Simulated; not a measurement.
# ScAlN2: a trial structure relaxed, part 2 of 3

Where does this trial cell of ScAlN2 go when cell and atoms are let free?

DFT PBE, scalar-relativistic, plane waves, PAW. The steps go on from the part before.

## (4) Coarse relaxation

input.yaml

```yaml
crystal:
  lattice:
    - [4.17477361, 0.0, 0.0]
    - [-2.08738681, 3.61546001, 0.0]
    - [0.0, 0.0, 4.37938768]
  atoms:
    - { symbol: Sc, position: [0.33333333, 0.66666667, 0.0] }
    - { symbol: Al, position: [0.66666667, 0.33333333, 0.5] }
    - { symbol: "N", position: [0.66666667, 0.33333333, 0.1619336] }
    - { symbol: "N", position: [0.66666667, 0.33333333, 0.8380664] }
basis:
  ecutwfc: 420
kpoints:
  mp_grid: { grid: [6, 6, 4] }
hamiltonian:
  xc: pbe
scf:
  occupations: { method: gaussian, width: 0.1 }
  lower_state_search: "off"
output:
  forces: true
  stress: true
  eigenvalues: true
relax:
  adjacent_minimum: "off"
  f_tol: 0.04
  max_steps: 70
  cell: { stress_tol: 0.4 }
```

Command:

```console
dft run input.yaml --threads 1 --pin off --max-ram 2560MiB --backend cpu --events-out ev --progress --plain --runs-dir out
```

What it wrote:

```text
Warning: RAYON_NUM_THREADS=1 ignored (pool sized by the plan → 1); use --threads N
Engine: dft, aarch64-unknown-linux-gnu
Pseudopotentials: kind: paw
Pseudopotential: Sc, paw, valence charge 11, recommended cutoff 420 eV (normal), Sc.paw
Pseudopotential: Al, paw, valence charge 3, recommended cutoff 420 eV (normal), Al.paw
Pseudopotential: N, paw, valence charge 5, recommended cutoff 420 eV (normal), N.paw
Functional definition: PBE
  parameter kappa = 0.804
  parameter beta = 0.06672455060314922
  exchange = pbe_x(kappa = kappa, mu = beta*pi^2/3)
  correlation = pbe_c(beta = beta)
Crystal: 4 atoms, lattice volume = 66.101 Å³
Basis set: ecut = 420 eV, 1257 PW (Γ), exchange–correlation on 60×60×60 points (8 copies of the dense FFT grid, shifted against one another)
Bands: 16, of which v1, the nominal top of the filled ones, is band 12 counted from 1 (11 counted from 0)
Symmetry: 12 space group operations
Space group: P-6m2 (ITA 187), of the structure as read, at distance tolerance 4.0e-5 Å
k-points: 21 of 144 (time reversal used)
Non-local potential: Sc, projectors of the file, l = 0: 3, l = 1: 2, l = 2: 3, l = 3: 1
Non-local potential: Al, projectors of the file, l = 0: 2, l = 1: 2, l = 2: 1
Non-local potential: N, projectors of the file, l = 0: 2, l = 1: 2, l = 2: 1
PAW form: soft (Blöchl's): semilocal exchange-correlation on the pseudo side does not see the compensation charge
PAW one-centre angular grid: Sc, 590 points (default); XC on 64 Gauss nodes
PAW one-centre angular grid: Al, 110 points (default); XC on 64 Gauss nodes
PAW one-centre angular grid: N, 110 points (default); XC on 64 Gauss nodes
Initial density: superposition of atomic densities (neutral atoms: chi_scale 0, normalization atom), corrected by the library's trained network
Initial wavefunctions: pseudopotential atomic-orbital guess
Functional: x = pbe(κ = 0.804, μ = 0.2195149727645171), c = pbe(β = 0.06672455060314922)
SCF iter   1: F=—  HF=-3438.427327 eV  |F-HF|=—  |Δ(HF+E_count)|=         —  Δρ=1.79e-2  dr2=3.30e-1  ethr=1.77e-3  ⟨swp⟩=5.1  Hψ=1682  notcnv=0
preconditioner: auto → Resta (q_TF=auto, 2.304 Å⁻¹)  ε∞=5.6  [insulator: Δε(μ)=0.179 eV  Ē_g=7.977 eV  σ=0.100 eV  W_gap=0.79  n_scr=20 (ndim 8)  ℏωp=17.1 eV  f_vac=0.000  D(μ)=0.53/eV (n_scr^D=0)  ε∞_Penn≈5.6]
SCF iter   2: F=—  HF=-3438.375636 eV  |F-HF|=—  |Δ(HF+E_count)|=   5.17e-2  Δρ=8.19e-3  dr2=4.16e-2  ethr=1.38e-3  ⟨swp⟩=2.1  Hψ=597  notcnv=0
preconditioner: auto → Kerker (q_TF=auto, 2.304 Å⁻¹)  [metal: Δε(μ)=0.095 eV  Ē_g=7.588 eV  σ=0.100 eV  W_gap=0.50  n_scr=20 (ndim 8)  ℏωp=17.1 eV  f_vac=0.000  D(μ)=0.82/eV (n_scr^D=2)]
SCF iter   3: F=—  HF=-3438.372085 eV  |F-HF|=—  |Δ(HF+E_count)|=   3.55e-3  Δρ=4.36e-3  dr2=1.43e-2  ethr=1.73e-4  ⟨swp⟩=2.5  Hψ=560  notcnv=0
SCF iter   4: F=—  HF=-3438.372545 eV  |F-HF|=—  |Δ(HF+E_count)|=   4.60e-4  Δρ=1.83e-3  dr2=3.39e-3  ethr=5.96e-5  ⟨swp⟩=1.3  Hψ=346  notcnv=0
SCF iter   5: F=—  HF=-3438.372619 eV  |F-HF|=—  |Δ(HF+E_count)|=   7.44e-5  Δρ=4.55e-4  dr2=3.06e-4  ethr=1.41e-5  ⟨swp⟩=2.2  Hψ=417  notcnv=0
SCF iter   6: F=—  HF=-3438.372668 eV  |F-HF|=—  |Δ(HF+E_count)|=   4.86e-5  Δρ=1.55e-4  dr2=3.51e-5  ethr=1.27e-6  ⟨swp⟩=2.2  Hψ=453  notcnv=0
SCF iter   7: F=—  HF=-3438.371979 eV  |F-HF|=—  |Δ(HF+E_count)|=   6.89e-4  Δρ=4.63e-5  dr2=2.12e-6  ethr=1.46e-7  ⟨swp⟩=2.6  Hψ=496  notcnv=0
SCF iter   8: F=—  HF=-3438.371980 eV  |F-HF|=—  |Δ(HF+E_count)|=   5.26e-7  Δρ=1.09e-5  dr2=1.35e-7  ethr=8.82e-9  ⟨swp⟩=2.5  Hψ=524  notcnv=0
SCF iter   9: F=-3438.371980 eV  HF=-3438.371980 eV  |F-HF|=1.64e-9  |Δ(HF+E_count)|=   6.54e-8  Δρ=3.58e-6  dr2=1.53e-8  ethr=4.17e-10  ⟨swp⟩=4.6  Hψ=1193  notcnv=0
SCF 1 converged in 9 iterations: F = -3438.371980 eV  dr2 = 1.53e-8
relax step   1: F+E_penalty+E_count = -3438.37197986 eV  Δ(F+E_penalty+E_count) = +0.000e0 eV  max|allowed force component| = 1.468e1 eV/Å  Δτ_max = 0.0000 Å  P = +17.974 GPa  Ω = 66.101 Å³  (9 SCF iters, dr2 threshold 1.00e-7 eV, accepted)
Crystal: 4 atoms, lattice volume = 61.689 Å³
Basis set: ecut = 420 eV, 1191 PW (Γ), exchange–correlation on 60×60×60 points (8 copies of the dense FFT grid, shifted against one another)
Initial density: handed on by an earlier stage of this run
Initial wavefunctions: those handed on with the density
iter 1 solved again at ethr=1.07e-3 eV; its pass at ethr=3.10e-3 eV (dr2=2.56e-1 eV) is discarded
SCF iter   1: F=—  HF=-3440.830918 eV  |F-HF|=—  |Δ(HF+E_count)|=         —  Δρ=1.99e-2  dr2=2.57e-1  ethr=1.07e-3  ⟨swp⟩=1.0  Hψ=2448  notcnv=0
preconditioner: auto → Kerker (q_TF=auto, 2.331 Å⁻¹)  [metal: Δε(μ)=0.067 eV  Ē_g=7.858 eV  σ=0.100 eV  W_gap=0.33  n_scr=20 (ndim 8)  ℏωp=17.7 eV  f_vac=0.000  D(μ)=1.63/eV (n_scr^D=8)]
SCF iter   2: F=—  HF=-3440.765601 eV  |F-HF|=—  |Δ(HF+E_count)|=   6.53e-2  Δρ=9.31e-3  dr2=4.36e-2  ethr=1.07e-3  ⟨swp⟩=2.3  Hψ=541  notcnv=0
preconditioner: auto → Resta (q_TF=auto, 2.331 Å⁻¹)  ε∞=5.9  [insulator: Δε(μ)=0.144 eV  Ē_g=7.997 eV  σ=0.100 eV  W_gap=0.51  n_scr=20 (ndim 8)  ℏωp=17.7 eV  f_vac=0.000  D(μ)=0.95/eV (n_scr^D=2)  ε∞_Penn≈5.9]
SCF iter   3: F=—  HF=-3440.754851 eV  |F-HF|=—  |Δ(HF+E_count)|=   1.07e-2  Δρ=3.80e-3  dr2=1.29e-2  ethr=1.82e-4  ⟨swp⟩=2.0  Hψ=567  notcnv=0
SCF iter   4: F=—  HF=-3440.753118 eV  |F-HF|=—  |Δ(HF+E_count)|=   1.73e-3  Δρ=1.07e-3  dr2=6.89e-4  ethr=5.36e-5  ⟨swp⟩=1.8  Hψ=478  notcnv=0
SCF iter   5: F=—  HF=-3440.753448 eV  |F-HF|=—  |Δ(HF+E_count)|=   3.30e-4  Δρ=3.81e-4  dr2=1.38e-4  ethr=2.87e-6  ⟨swp⟩=2.1  Hψ=470  notcnv=0
SCF iter   6: F=—  HF=-3440.753150 eV  |F-HF|=—  |Δ(HF+E_count)|=   2.98e-4  Δρ=9.52e-5  dr2=1.36e-5  ethr=5.76e-7  ⟨swp⟩=2.2  Hψ=450  notcnv=0
SCF iter   7: F=-3440.753158 eV  HF=-3440.753158 eV  |F-HF|=5.71e-9  |Δ(HF+E_count)|=   7.43e-6  Δρ=1.94e-5  dr2=1.65e-7  ethr=1.67e-9  ⟨swp⟩=4.9  Hψ=1784  notcnv=0
SCF 2 converged in 7 iterations: F = -3440.753158 eV  dr2 = 1.65e-7
relax step   2: F+E_penalty+E_count = -3440.75315766 eV  Δ(F+E_penalty+E_count) = -2.381e0 eV  max|allowed force component| = 7.071e0 eV/Å  Δτ_max = 0.0453 Å  P = +9.595 GPa  Ω = 61.689 Å³  energy of the carried Pulay correction = +7.884e-3 eV  (7 SCF iters, dr2 threshold 4.00e-7 eV, accepted)
Crystal: 4 atoms, lattice volume = 57.617 Å³
Basis set: ecut = 420 eV, 1119 PW (Γ), exchange–correlation on 60×60×60 points (8 copies of the dense FFT grid, shifted against one another)
iter 1 solved again at ethr=1.27e-3 eV; its pass at ethr=3.10e-3 eV (dr2=3.06e-1 eV) is discarded
SCF iter   1: F=—  HF=-3442.137665 eV  |F-HF|=—  |Δ(HF+E_count)|=         —  Δρ=2.13e-2  dr2=3.07e-1  ethr=1.27e-3  ⟨swp⟩=1.0  Hψ=2529  notcnv=0
preconditioner: auto → Resta (q_TF=auto, 2.358 Å⁻¹)  ε∞=5.9  [insulator: Δε(μ)=0.208 eV  Ē_g=8.246 eV  σ=0.100 eV  W_gap=0.86  n_scr=20 (ndim 8)  ℏωp=18.3 eV  f_vac=0.000  D(μ)=0.66/eV (n_scr^D=2)  ε∞_Penn≈5.9]
SCF iter   2: F=—  HF=-3442.055341 eV  |F-HF|=—  |Δ(HF+E_count)|=   8.23e-2  Δρ=8.54e-3  dr2=3.38e-2  ethr=1.27e-3  ⟨swp⟩=2.2  Hψ=591  notcnv=0
SCF iter   3: F=—  HF=-3442.046991 eV  |F-HF|=—  |Δ(HF+E_count)|=   8.35e-3  Δρ=2.02e-3  dr2=1.92e-3  ethr=1.41e-4  ⟨swp⟩=2.0  Hψ=625  notcnv=0
SCF iter   4: F=—  HF=-3442.047598 eV  |F-HF|=—  |Δ(HF+E_count)|=   6.07e-4  Δρ=1.07e-3  dr2=8.16e-4  ethr=8.00e-6  ⟨swp⟩=2.1  Hψ=522  notcnv=0
SCF iter   5: F=—  HF=-3442.047653 eV  |F-HF|=—  |Δ(HF+E_count)|=   5.46e-5  Δρ=4.31e-4  dr2=1.42e-4  ethr=3.40e-6  ⟨swp⟩=2.0  Hψ=442  notcnv=0
SCF iter   6: F=—  HF=-3442.047745 eV  |F-HF|=—  |Δ(HF+E_count)|=   9.25e-5  Δρ=1.04e-4  dr2=1.28e-5  ethr=5.90e-7  ⟨swp⟩=2.1  Hψ=456  notcnv=0
SCF iter   7: F=-3442.047754 eV  HF=-3442.047754 eV  |F-HF|=5.62e-8  |Δ(HF+E_count)|=   9.03e-6  Δρ=2.04e-5  dr2=3.78e-7  ethr=1.67e-9  ⟨swp⟩=4.0  Hψ=1709  notcnv=0
SCF 3 converged in 7 iterations: F = -3442.047754 eV  dr2 = 3.78e-7
relax step   3: F+E_penalty+E_count = -3442.04775435 eV  Δ(F+E_penalty+E_count) = -1.295e0 eV  max|allowed force component| = 1.147e0 eV/Å  Δτ_max = 0.0425 Å  P = +6.548 GPa  Ω = 57.617 Å³  energy of the carried Pulay correction = +1.566e-2 eV  (7 SCF iters, dr2 threshold 4.00e-7 eV, accepted)
[... from here on, the SCF cycles and remarks between the steps are left out ...]
relax step   4: F+E_penalty+E_count = -3442.51396519 eV  Δ(F+E_penalty+E_count) = -4.662e-1 eV  max|allowed force component| = 3.878e-1 eV/Å  Δτ_max = 0.0098 Å  P = +10.520 GPa  Ω = 53.711 Å³  energy of the carried Pulay correction = +2.362e-2 eV  (6 SCF iters, dr2 threshold 4.00e-7 eV, accepted)
relax step   5: F+E_penalty+E_count = -3442.77957321 eV  Δ(F+E_penalty+E_count) = -2.656e-1 eV  max|allowed force component| = 2.667e-1 eV/Å  Δτ_max = 0.0022 Å  P = +2.794 GPa  Ω = 56.388 Å³  energy of the carried Pulay correction = +1.811e-2 eV  (6 SCF iters, dr2 threshold 4.00e-7 eV, accepted)
relax step   6: F+E_penalty+E_count = -3442.89114047 eV  Δ(F+E_penalty+E_count) = -1.116e-1 eV  max|allowed force component| = 4.734e-1 eV/Å  Δτ_max = 0.0046 Å  P = +2.148 GPa  Ω = 56.486 Å³  energy of the carried Pulay correction = +1.791e-2 eV  (6 SCF iters, dr2 threshold 4.00e-7 eV, accepted)
relax step   7: F+E_penalty+E_count = -3442.91529064 eV  Δ(F+E_penalty+E_count) = -2.415e-2 eV  max|allowed force component| = 5.068e-2 eV/Å  Δτ_max = 0.0357 Å  P = +0.262 GPa  Ω = 56.931 Å³  energy of the carried Pulay correction = +1.702e-2 eV  (6 SCF iters, dr2 threshold 4.00e-7 eV, accepted)
relax step   8: F+E_penalty+E_count = -3442.91800419 eV  Δ(F+E_penalty+E_count) = -2.714e-3 eV  max|allowed force component| = 6.860e-2 eV/Å  Δτ_max = 0.0034 Å  P = -0.136 GPa  Ω = 57.267 Å³  energy of the carried Pulay correction = +1.635e-2 eV  (6 SCF iters, dr2 threshold 4.00e-7 eV, accepted)
relax step   9: F+E_penalty+E_count = -3442.91846851 eV  Δ(F+E_penalty+E_count) = -4.643e-4 eV  max|allowed force component| = 3.087e-2 eV/Å  Δτ_max = 0.0026 Å  P = -0.035 GPa  Ω = 57.223 Å³  energy of the carried Pulay correction = +1.644e-2 eV  (6 SCF iters, dr2 threshold 2.94e-7 eV, accepted)
relax step  10: F+E_penalty+E_count = -3442.96790254 eV  Δ(F+E_penalty+E_count) = -4.943e-2 eV  max|allowed force component| = 1.660e-1 eV/Å  Δτ_max = 0.0000 Å  P = +0.864 GPa  Ω = 57.223 Å³  stress off target by 2.89e0 GPa  SCF on the basis re-selected at this cell (its energy is not comparable with the rows above)  (6 SCF iters)
relax step  11: F+E_penalty+E_count = -3443.02999799 eV  Δ(F+E_penalty+E_count) = -6.210e-2 eV  max|allowed force component| = 8.881e-1 eV/Å  Δτ_max = 0.0350 Å  P = +0.361 GPa  Ω = 57.493 Å³  energy of the carried Pulay correction = -1.480e-5 eV  (6 SCF iters, dr2 threshold 4.00e-7 eV, accepted)
relax step  12: F+E_penalty+E_count = -3443.44913194 eV  Δ(F+E_penalty+E_count) = -4.191e-1 eV  max|allowed force component| = 2.099e0 eV/Å  Δτ_max = 0.1093 Å  P = +0.456 GPa  Ω = 56.686 Å³  energy of the carried Pulay correction = +2.264e-3 eV  (7 SCF iters, dr2 threshold 4.00e-7 eV, accepted)
relax step  13: F+E_penalty+E_count = -3443.39495429 eV  Δ(F+E_penalty+E_count) = +5.418e-2 eV  max|allowed force component| = 4.852e0 eV/Å  Δτ_max = 0.1943 Å  P = +7.727 GPa  Ω = 54.991 Å³  energy of the carried Pulay correction = +6.646e-3 eV  (7 SCF iters, dr2 threshold 4.00e-7 eV, rejected (line search))
relax step  14: F+E_penalty+E_count = -3443.77803745 eV  Δ(F+E_penalty+E_count) = -3.289e-1 eV  max|allowed force component| = 1.760e0 eV/Å  Δτ_max = 0.0573 Å  P = -0.997 GPa  Ω = 56.862 Å³  energy of the carried Pulay correction = +2.236e-3 eV  (8 SCF iters, accepted)
relax step  15: F+E_penalty+E_count = -3443.74887507 eV  Δ(F+E_penalty+E_count) = +2.916e-2 eV  max|allowed force component| = 2.548e0 eV/Å  Δτ_max = 0.0974 Å  P = +2.668 GPa  Ω = 56.404 Å³  energy of the carried Pulay correction = +3.384e-3 eV  (7 SCF iters, dr2 threshold 4.00e-7 eV, rejected (line search))
relax step  16: F+E_penalty+E_count = -3443.90690276 eV  Δ(F+E_penalty+E_count) = -1.289e-1 eV  max|allowed force component| = 6.047e-2 eV/Å  Δτ_max = 0.0487 Å  P = -0.232 GPa  Ω = 56.408 Å³  energy of the carried Pulay correction = +3.397e-3 eV  (7 SCF iters, accepted)
relax step  17: F+E_penalty+E_count = -3443.90793357 eV  Δ(F+E_penalty+E_count) = -1.031e-3 eV  max|allowed force component| = 3.691e-3 eV/Å  Δτ_max = 0.0024 Å  P = -0.063 GPa  Ω = 56.248 Å³  energy of the carried Pulay correction = +3.778e-3 eV  (6 SCF iters, dr2 threshold 4.00e-7 eV, accepted)
relax step  18: F+E_penalty+E_count = -3443.91302326 eV  Δ(F+E_penalty+E_count) = -5.090e-3 eV  max|allowed force component| = 1.885e-3 eV/Å  Δτ_max = 0.0000 Å  P = -0.006 GPa  Ω = 56.248 Å³  stress off target by 4.24e-1 GPa  SCF on the basis re-selected at this cell (its energy is not comparable with the rows above)  (5 SCF iters)
relax step  19: F+E_penalty+E_count = -3443.91330321 eV  Δ(F+E_penalty+E_count) = -2.800e-4 eV  max|allowed force component| = 1.346e-3 eV/Å  Δτ_max = 0.0005 Å  P = +0.031 GPa  Ω = 56.174 Å³  energy of the carried Pulay correction = +1.538e-4 eV  (3 SCF iters, dr2 threshold 4.00e-7 eV, accepted)
iter 1 solved again at ethr=7.68e-8 eV; its pass at ethr=3.10e-3 eV (dr2=1.84e-5 eV) is discarded
SCF iter   1: F=—  HF=-3443.912820 eV  |F-HF|=—  |Δ(HF+E_count)|=         —  Δρ=1.86e-5  dr2=3.02e-7  ethr=7.68e-8  ⟨swp⟩=2.8  Hψ=2481  notcnv=0
preconditioner: auto → Kerker (q_TF=auto, 2.368 Å⁻¹)  [metal: Δε(μ)=0.111 eV  Ē_g=8.291 eV  σ=0.100 eV  W_gap=0.46  n_scr=10 (ndim 8)  ℏωp=19.8 eV  f_vac=0.000  D(μ)=0.29/eV (n_scr^D=0)]
SCF iter   2: F=—  HF=-3443.913185 eV  |F-HF|=—  |Δ(HF+E_count)|=   3.65e-4  Δρ=1.04e-5  dr2=1.80e-7  ethr=1.26e-9  ⟨swp⟩=2.0  Hψ=494  notcnv=0
SCF iter   3: F=—  HF=-3443.913185 eV  |F-HF|=—  |Δ(HF+E_count)|=   4.42e-9  Δρ=6.06e-6  dr2=2.34e-8  ethr=7.49e-10  ⟨swp⟩=2.2  Hψ=415  notcnv=0
SCF iter   4: F=—  HF=-3443.913185 eV  |F-HF|=—  |Δ(HF+E_count)|=   2.46e-9  Δρ=3.24e-6  dr2=3.37e-9  ethr=9.74e-11  ⟨swp⟩=2.0  Hψ=484  notcnv=0
SCF iter   5: F=-3443.913185 eV  HF=-3443.913185 eV  |F-HF|=2.42e-10  |Δ(HF+E_count)|=  8.37e-11  Δρ=1.96e-6  dr2=1.02e-9  ethr=1.07e-11  ⟨swp⟩=4.0  Hψ=1042  notcnv=0
SCF 20 converged in 5 iterations: F = -3443.913185 eV  dr2 = 1.02e-9
relax step  20: F+E_penalty+E_count = -3443.91318477 eV  Δ(F+E_penalty+E_count) = +1.184e-4 eV  max|allowed force component| = 1.221e-3 eV/Å  Δτ_max = 0.0000 Å  P = +0.028 GPa  Ω = 56.174 Å³  stress off target by 5.27e-2 GPa  SCF on the basis re-selected at this cell (its energy is not comparable with the rows above)  (5 SCF iters)
basis re-selected at this cell: Δ(F+E_penalty+E_count) = +1.184e-4 eV, ΔP = -0.003 GPa vs the last step (what re-selecting the basis moved, of the pressure what is left beyond the Pulay correction that the steps carried, after the strain that the cell walked since its last selection, with what the two solves' SCF thresholds leave and, on support functions, any second-order correction that the steps lacked; it is no measure of the basis error at this ecutwfc). This SCF's stress stands 5.27e-2 GPa from its target on what of the cell is left free (relax.cell.stress_tol is 4.00e-1 GPa) and its largest allowed force component is 1.22e-3 eV/Å (relax.f_tol is 4.00e-2 eV/Å): within both
SCF converged after 5 iterations
Free energy (F): -3443.913185 eV
Harris-Foulkes:  -3443.913185 eV  (|F-HF|=2.42e-10)
Internal energy: -3443.911730 eV  (E = F + TS)
E sigma→0 (E₀):  -3443.912457 eV
Entropy (-TS):   -0.001455 eV (-0.364 meV/atom)
Fermi energy:    7.007814 eV
--- Per-component energies (eV) ---
  E_band       = -163.529714
  E_kinetic    = 543.547574
  E_local      = -1674.782057  (includes V_loc(G=0)·N_el)
  E_nonlocal   = 182.412812
  E_hartree    = 626.238272
  E_xc         = -264.827278
  E_vxc        = -311.451316  (∫ρ·V_xc dr)
  E_paw        = -1676.022862  (= ΣΔE_a)
  E_vpaw       = -155.734001  (= ΣTr[D̂ρ^β])
  E_aug_tail   = 0.000186  (compensation charges beyond the density's cutoff)
  E_ewald      = -1180.478377
  E_smearing   = -0.001455  (= −TS)
  E_closure    = 0.000000  (closes the sum)
  Σ components = -3443.913185   (vs F -3443.913185, Δ=0.00e0)
--- Forces (eV/Å), atoms counted from 1 ---
  atom   1  Sc    -0.00000000    -0.00000000    -0.00000000
  atom   2  Al    -0.00000000     0.00000000     0.00000000
  atom   3  N     -0.00000000    -0.00000000    -0.00122121
  atom   4  N     -0.00000000    -0.00000000     0.00122121
  max |Σ_I F_I| component: 3.15e-16 eV/Å
--- Stress (GPa, compression-positive) ---
        0.015419       0.000000      -0.000000
        0.000000       0.015419       0.000000
       -0.000000       0.000000       0.052725
  P = ⅓ Tr σ = 0.0279 GPa (0.279 kbar)
--- Band table (eV; the first three rows and the last of 21) ---
  k-point 0: bands = ["-41.0619", "-19.6796", "-19.5585", "-19.5585", "-6.7466", "-5.2039", "0.9959", "5.8936", "5.8936", "6.6000", "6.9001", "6.9001", "7.0113", "11.0235", "12.0166", "12.0166"]
  k-point 1: bands = ["-41.0619", "-19.6800", "-19.5585", "-19.5585", "-6.5951", "-5.4589", "1.5683", "4.8749", "5.9275", "5.9275", "6.8427", "6.8427", "8.3662", "11.0977", "12.0860", "12.0860"]
  k-point 2: bands = ["-41.0619", "-19.6804", "-19.5585", "-19.5585", "-6.3379", "-5.8122", "2.8995", "3.1208", "5.9656", "5.9656", "6.7817", "6.7817", "9.0109", "11.1674", "12.1232", "12.1232"]
  k-point 20: bands = ["-41.0188", "-19.8313", "-19.7563", "-19.5912", "-5.3843", "-5.3127", "3.8592", "3.9059", "4.8810", "4.9234", "5.0237", "5.0518", "9.5161", "10.1886", "10.6017", "11.2841"]
--- Relaxed structure (17 steps of the walk, 15 accepted, 3 SCFs on fresh bases) ---
  F+E_penalty+E_count = -3443.91318477 eV   max|allowed force component| = 1.221e-3 eV/Å   (the final SCF, on the basis selected at the relaxed cell)
  cell:  # Å, volume = 56.1741 Å³
    - [3.3079522135029436, 2.287366194696749e-9, 2.651401664389127e-33]
    - [-1.653976108732389, 2.864770650254832, 1.0852894213143809e-33]
    - [2.7813521992083225e-33, 2.9204198091687383e-33, 5.927708823539239]
  atoms:
    - { symbol: Sc, position: [0.3333333333333334, 0.6666666666666666, 0.0] }
    - { symbol: Al, position: [0.6666666666666667, 0.3333333333333333, 0.5] }
    - { symbol: N, position: [0.6666666666666667, 0.3333333333333333, 0.20579599405544274] }
    - { symbol: N, position: [0.6666666666666667, 0.3333333333333333, 0.7942040059445574] }
```

Wall time 47 s (1 thread of Arm Neoverse V2, shared host); peak memory 0.34 GiB.

The steps of the relaxation:

| step | E - E(step 1) (eV/cell) | largest force component (eV/Å) | pressure (GPa) | volume (Å³) |
| --- | --- | --- | --- | --- |
| 1 | 0.0000 | 14.6840 | 17.97 | 66.10 |
| 2 | -2.3812 | 7.0708 | 9.59 | 61.69 |
| 3 | -3.6758 | 1.1466 | 6.55 | 57.62 |
| 4 | -4.1420 | 0.3878 | 10.52 | 53.71 |
| 5 | -4.4076 | 0.2667 | 2.79 | 56.39 |
| 6 | -4.5192 | 0.4734 | 2.15 | 56.49 |
| 7 | -4.5433 | 0.0507 | 0.26 | 56.93 |
| 8 | -4.5460 | 0.0686 | -0.14 | 57.27 |
| 9 | -4.5465 | 0.0309 | -0.03 | 57.22 |
| 10 | -4.5959 | 0.1660 | 0.86 | 57.22 |
| 11 | -4.6580 | 0.8881 | 0.36 | 57.49 |
| 12 | -5.0772 | 2.0991 | 0.46 | 56.69 |
| 13 | -5.0230 | 4.8518 | 7.73 | 54.99 |
| 14 | -5.4061 | 1.7598 | -1.00 | 56.86 |
| 15 | -5.3769 | 2.5477 | 2.67 | 56.40 |
| 16 | -5.5349 | 0.0605 | -0.23 | 56.41 |
| 17 | -5.5360 | 0.0037 | -0.06 | 56.25 |
| 18 | -5.5410 | 0.0019 | -0.01 | 56.25 |
| 19 | -5.5413 | 0.0013 | 0.03 | 56.17 |
| 20 | -5.5412 | 0.0012 | 0.03 | 56.17 |

Step 1 is the start. Steps 10, 18, 20 each repeat the geometry before them on a plane-wave basis chosen anew, so the energy can jump there without any move. Steps 13, 15 were tried and not accepted.

|  | before | after | change |
| --- | --- | --- | --- |
| a (Å) | 4.175 | 3.308 | -20.8 % |
| b (Å) | 4.175 | 3.308 | -20.8 % |
| c (Å) | 4.379 | 5.928 | +35.4 % |
| volume (Å³/atom) | 16.53 | 14.04 | -15.0 % |
| shortest distance (Å) | 1.418 | 1.744 | +23.0 % |
| space group (0.01 Å) | P-6m2 | P-6m2 | same |

The run keeps the 12 symmetry operations of the start, so it could not have lowered the symmetry.

[end of part 2 of 3]
